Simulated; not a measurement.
# B3C2: one candidate structure

Where does B3C2 go from the start given, Ga3Ni2 type (P-3m1, No. 164)?

Method: DFT PBE, scalar-relativistic, plane waves, PAW.

2 further runs of the same task are left out: 2 set aside as unsound or not needed.

## 1. The system as given

The structure is trigonal, space group P-3m1 (No. 164). Conventional cell: a = 3.166 Å, b = 3.166 Å, c = 3.823 Å, α = 90.00°, β = 90.00°, γ = 120.00°. B (site symmetry -3m) is surrounded by 6 C at 1.90 Å. B (site symmetry 3m) is surrounded by 5 C at 1.86 to 2.04 Å and 3 B at 2.06 Å. Around C (site symmetry 3m) lie 8 B at 1.86 to 2.04 Å and 3 C at 2.11 Å.

Structure file:

```cif
data_structure
_symmetry_space_group_name_H-M 'P-3m1'
_symmetry_Int_Tables_number 164
_cell_length_a 3.1662
_cell_length_b 3.1662
_cell_length_c 3.8229
_cell_angle_alpha 90.000
_cell_angle_beta 90.000
_cell_angle_gamma 120.000
_cell_volume 33.19
loop_
_atom_site_label
_atom_site_type_symbol
_atom_site_symmetry_multiplicity
_atom_site_Wyckoff_symbol
_atom_site_fract_x
_atom_site_fract_y
_atom_site_fract_z
_atom_site_occupancy
B1 B 1 a 0.00000 0.00000 0.00000 1
B2 B 2 d 0.33333 0.66667 0.62500 1
C1 C 2 d 0.33333 0.66667 0.13800 1
```

This is candidate A: Ga3Ni2 type (P-3m1, No. 164).

## 2. Quick check of gap, pressure and forces (candidate A)

input.yaml reads:

```yaml
crystal:
  lattice:
    - [3.1661738577, 0.0, 0.0]
    - [-1.5830869288, 2.7419869935, 0.0]
    - [0.0, 0.0, 3.8228629482]
  atoms:
    - { symbol: B, position: [0.0, 0.0, 0.0] }
    - { symbol: B, position: [0.3333333333, 0.6666666667, 0.625] }
    - { symbol: B, position: [0.6666666667, 0.3333333333, 0.375] }
    - { symbol: C, position: [0.3333333333, 0.6666666667, 0.138] }
    - { symbol: C, position: [0.6666666667, 0.3333333333, 0.862] }
basis:
  ecutwfc: 420
kpoints:
  mp_grid: { grid: [6, 6, 6] }
hamiltonian:
  xc: pbe
scf:
  occupations: { method: gaussian, width: 0.1 }
  lower_state_search: "off"
output:
  forces: true
  stress: true
  eigenvalues: true
```

Started as:

```sh
dft run input.yaml --threads 1 --pin off --max-ram 2560MiB --backend cpu --events-out ev --progress --plain --runs-dir out
```

Standard output, shortened:

```text
Warning: RAYON_NUM_THREADS=1 ignored (pool sized by the plan → 1); use --threads N
[...]
Pseudopotentials: kind: paw
Pseudopotential: B, paw, valence charge 3, recommended cutoff 420 eV (normal), B.paw
Pseudopotential: C, paw, valence charge 4, recommended cutoff 420 eV (normal), C.paw
Functional definition: PBE
[...]
Crystal: 5 atoms, lattice volume = 33.189 Å³
Basis set: ecut = 420 eV, 625 PW (Γ), exchange–correlation on 48×48×54 points (8 copies of the dense FFT grid, shifted against one another)
Bands: 14, of which v1, the nominal top of the filled ones, is band 9 counted from 1 (8 counted from 0)
Symmetry: 12 space group operations
Space group: P-3m1 (ITA 164), of the structure as read, at distance tolerance 3.2e-5 Å
[...]
Entropy (-TS):   -0.004448 eV (-0.890 meV/atom)
Fermi energy:    12.271799 eV
[...]
--- Forces (eV/Å), atoms counted from 1 ---
  atom   1  B     -0.00000000     0.00000000     0.00000000
  atom   2  B     -0.00000000     0.00000000    -0.91115559
  atom   3  B      0.00000000    -0.00000000     0.91115559
  atom   4  C      0.00000000     0.00000000     3.91837901
  atom   5  C     -0.00000000    -0.00000000    -3.91837901
[...]
--- Stress (GPa, compression-positive) ---
        0.370433       0.000000      -0.000000
        0.000000       0.370433       0.000000
        0.000000       0.000000      -6.940570
  P = ⅓ Tr σ = -2.0666 GPa (-20.666 kbar)
--- Band table (eV; the first three rows and the last of 34) ---
  k-point 0: bands = ["-7.1924", "0.9848", "2.0620", "6.9249", "6.9249", "8.7732", "8.7732", "9.3636", "14.4309", "14.7360", "15.3732", "15.3732", "15.4304", "15.4304"]
[...]
```

Wall time 1.1 s (1 thread of Intel Xeon 6975P-C (Granite Rapids), shared host); peak memory 0.31 GiB.

Read-out: pressure -2.1 GPa, largest force 3.92 eV/Å, gap on this mesh none (metal). With stress or forces this large, a rough relaxation on a coarse mesh goes ahead of the careful one.

(Continued in part 2 of 3.)
